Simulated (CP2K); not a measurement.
MoSe:

```
Mo Se
1.0
     3.47067    0.00000    0.00000
    -1.73533    3.00569    0.00000
     0.00000    0.00000    4.37280
Mo Se
1 1
Direct
  0.66667 0.33333 0.02544
  0.33333 0.66667 0.11843
```

The cell was built by a generator and needn't be a form met in nature.

Base run:

```yaml
Program: CP2K 2026.2
Functional: PBE
Potentials_or_basis: POTENTIAL_UZH Mo GTH-PBE-q14, Se GTH-PBE-q6; TZV2P-MOLOPT-PBE-GTH basis
Density_cutoff: 6123 eV
k_mesh: 9 × 9 × 6
Occupations: fermi-dirac, width 0.05 eV
Spin: no spin polarisation
```

Its results: band gap on the k mesh none (metal or under the smearing width); pressure 71.7 GPa; largest force 6.309 eV/Å.

Problem. The run is repeated on the same cell with these changes: potentials or basis from POTENTIAL_UZH Mo GTH-PBE-q14, Se GTH-PBE-q6; TZV2P-MOLOPT-PBE-GTH basis to POTENTIAL_UZH Mo GTH-PBE-q14, Se GTH-PBE-q6; DZVP-MOLOPT-PBE-GTH basis; basis sets from Mo TZV2P-MOLOPT-PBE-GTH-q14, Se TZV2P-MOLOPT-PBE-GTH-q6 to Mo DZVP-MOLOPT-PBE-GTH-q14, Se DZVP-MOLOPT-PBE-GTH-q6. What comes out?

Solution. Band gap on the k mesh none (metal or under the smearing width); pressure 74.3 GPa; largest force 6.575 eV/Å.

Caveats: the pressure on the cell as given is tens of GPa; this functional lacks dispersion, which binds the layers, so the pressure and a relaxed spacing across them are unreliable; the basis of atomic orbitals isn't converged, which shifts pressures, moduli and gaps; forces of over 1 eV/Å show positions far from the minimum, so gaps and moduli don't describe the material at rest.

Of two timed runs behind this (inputs of 2 atoms), the shorter took 32 s of wall time and the longer 71 s, on one thread of Arm Neoverse V2. Launch command: `OMP_NUM_THREADS=1 cp2k.psmp -i mose_charges.inp -o mose_charges.out`. The hosts were shared with other jobs, which can slow a run.
